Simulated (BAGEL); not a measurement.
# GaH2O (SMILES [O][GaH2]): UHF/3-21G (density fitting with qzvpp-jkfit)

What is the vertical doublet–quartet gap of GaH2O at UHF/3-21G (density fitting with qzvpp-jkfit)? 

The results are computed with BAGEL 1.2.2.

11 further runs of the same task are left out: 6 that didn't finish, 5 set aside as unsound or not needed.

## 1. Starting point

GaH2O: 4 atoms, total charge 0, spin state doublet. SMILES: `[O][GaH2]`. The shape is that of a PBE0-D4/def2-TZVP optimisation.

Bond lengths: O1–Ga2 1.794 Å, Ga2–H3 1.556 Å, Ga2–H4 1.556 Å. Angles: O1–Ga2–H3 114.9°, O1–Ga2–H4 114.9°, H3–Ga2–H4 130.2°.

## 2. A single-point energy at UHF/3-21G (density fitting with qzvpp-jkfit)

Contents of input.json:

```json
{ "bagel": [

{
  "title": "molecule",
  "basis": "3-21g",
  "df_basis": "qzvpp-jkfit",
  "angstrom": "true",
  "geometry": [
    { "atom": "O", "xyz": [      -0.885700,      -0.494600,       1.322100 ] },
    { "atom": "Ga", "xyz": [       0.078800,       0.019500,      -0.100900 ] },
    { "atom": "H", "xyz": [      -0.675200,      -0.040800,      -1.460300 ] },
    { "atom": "H", "xyz": [       1.537600,       0.455600,       0.218700 ] }
  ]
},

{ "title": "uhf", "nopen": 1 },

{ "title": "print", "file": "orbitals.molden", "orbitals": "true" }

]}
```

The run is started by

```console
$ BAGEL_NUM_THREADS=1 BAGEL input.json > input.out
```

Output:

```text
* using 1 threads per process

  ===============================================================
  ===============================================================

  *** Geometry ***

  { "atom" : "O", "xyz" : [     -1.673730,     -0.934659,      2.498407 ] },
  { "atom" : "Ga", "xyz" : [      0.148910,      0.036850,     -0.190673 ] },
  { "atom" : "H", "xyz" : [     -1.275943,     -0.077101,     -2.759567 ] },
  { "atom" : "H", "xyz" : [      2.905643,      0.860959,      0.413283 ] },

  Number of auxiliary basis functions:      379

  Since a DF basis is specified, we compute 2- and 3-index integrals:
    o Being stored without compression. Storage requirement is 0.004 GB

  Number of basis functions:       35
  Number of electrons      :       41

    * METHOD: MOLECULE                             0.09

  *** Open-shell HF ***

  === Nuclear Repulsion ===
    97.4124220570

      * DIIS with orbital gradients will be used.

  === UHF iteration (3-21g) ===
      0      -1988.83630362          0.10731696           0.03
      1      -1987.78088034          0.21696955           0.03
      2      -1987.61270782          0.23199389           0.03
      3      -1989.31462450          0.02525468           0.03
      4      -1989.38367110          0.01425706           0.03
      5      -1989.41400102          0.00203819           0.03
      6      -1989.41529436          0.00062343           0.03
      7      -1989.41583201          0.00009721           0.03
      8      -1989.41598404          0.00005773           0.03
      9      -1989.41602378          0.00003145           0.03
     10      -1989.41603845          0.00000671           0.03
     11      -1989.41603877          0.00000183           0.03
     12      -1989.41603879          0.00000055           0.03
     13      -1989.41603879          0.00000022           0.03
     14      -1989.41603879          0.00000006           0.03
     15      -1989.41603879          0.00000003           0.03
     16      -1989.41603879          0.00000001           0.03
    * SCF iteration converged.

    * S^2 (UHF) is 0.7574

    * Permanent dipole moment:
           (   -0.461023,    -0.245652,     0.680204) a.u.

    * METHOD: UHF                                  0.57

    * METHOD: PRINT                                0.00

  ===============================================================
```

It took 0.79 s on 1 thread of Arm Neoverse V1, shared host.

## 3. The quartet

Contents of calc.json:

```json
{ "bagel": [

{
  "title": "molecule",
  "basis": "3-21g",
  "df_basis": "qzvpp-jkfit",
  "angstrom": true,
  "geometry": [
    { "atom": "O", "xyz": [      -0.885700,      -0.494600,       1.322100 ] },
    { "atom": "Ga", "xyz": [       0.078800,       0.019500,      -0.100900 ] },
    { "atom": "H", "xyz": [      -0.675200,      -0.040800,      -1.460300 ] },
    { "atom": "H", "xyz": [       1.537600,       0.455600,       0.218700 ] }
  ]
},

{
  "title": "uhf",
  "nopen": 3
},

{
  "title": "print",
  "file": "orbitals.molden",
  "orbitals": true
}

]}
```

The run is started by

```console
$ BAGEL_NUM_THREADS=1 BAGEL calc.json > calc.out
```

Output:

```text
* using 1 threads per process

  ===============================================================
  ===============================================================

  *** Geometry ***

  { "atom" : "O", "xyz" : [     -1.673730,     -0.934659,      2.498407 ] },
  { "atom" : "Ga", "xyz" : [      0.148910,      0.036850,     -0.190673 ] },
  { "atom" : "H", "xyz" : [     -1.275943,     -0.077101,     -2.759567 ] },
  { "atom" : "H", "xyz" : [      2.905643,      0.860959,      0.413283 ] },

  Number of auxiliary basis functions:      379

  Since a DF basis is specified, we compute 2- and 3-index integrals:
    o Being stored without compression. Storage requirement is 0.004 GB

  Number of basis functions:       35
  Number of electrons      :       41

    * METHOD: MOLECULE                             0.09

  *** Open-shell HF ***

  === Nuclear Repulsion ===
    97.4124220570

      * DIIS with orbital gradients will be used.

  === UHF iteration (3-21g) ===
      0      -1988.90523184          0.07119218           0.03
      1      -1988.95743376          0.07743542           0.03
      2      -1989.01775336          0.07162238           0.03
      3      -1989.18542037          0.00891451           0.03
      4      -1989.20433809          0.00681197           0.03
      5      -1989.22031247          0.00285782           0.03
      6      -1989.22359189          0.00149438           0.03
      7      -1989.22461699          0.00134707           0.03
      8      -1989.22473851          0.00017722           0.03
      9      -1989.22482606          0.00011523           0.03
     10      -1989.22485733          0.00004483           0.03
     11      -1989.22486030          0.00001034           0.03
     12      -1989.22486036          0.00000140           0.03
     13      -1989.22486036          0.00000073           0.03
     14      -1989.22486036          0.00000067           0.03
     15      -1989.22486036          0.00000067           0.03
     16      -1989.22486036          0.00000060           0.03
     17      -1989.22486036          0.00000039           0.03
     18      -1989.22486036          0.00000020           0.03
     19      -1989.22486036          0.00000010           0.03
     20      -1989.22486036          0.00000005           0.03
     21      -1989.22486036          0.00000003           0.03
     22      -1989.22486036          0.00000003           0.03
     23      -1989.22486036          0.00000002           0.03
     24      -1989.22486036          0.00000002           0.03
     25      -1989.22486036          0.00000002           0.03
     26      -1989.22486036          0.00000002           0.03
     27      -1989.22486036          0.00000002           0.03
     28      -1989.22486036          0.00000001           0.03
     29      -1989.22486036          0.00000001           0.03
     30      -1989.22486036          0.00000001           0.03
     31      -1989.22486036          0.00000001           0.03
    * SCF iteration converged.

    * S^2 (UHF) is 3.7575

    * Permanent dipole moment:
           (    0.599588,     0.319358,    -0.884500) a.u.

    * METHOD: UHF                                  0.98

    * METHOD: PRINT                                0.00

  ===============================================================
```

It took 1.2 s on 1 thread of Arm Neoverse V1, shared host.

## 4. What came out

Level: UHF/3-21G (density fitting with qzvpp-jkfit).

| quantity | value |
| --- | --- |
| doublet: total energy | -1989.41604 Eh |
| doublet: dipole moment | 2.18 D |
| doublet: ⟨S²⟩ | 0.757 |
| quartet: total energy | -1989.22486 Eh |
| quartet: dipole moment | 2.83 D |
| quartet: ⟨S²⟩ | 3.757 |
| vertical energy of the quartet above the doublet | 5.202 eV |

What this shows: At this shape the quartet lies 5.20 eV (502 kJ/mol) above the doublet.
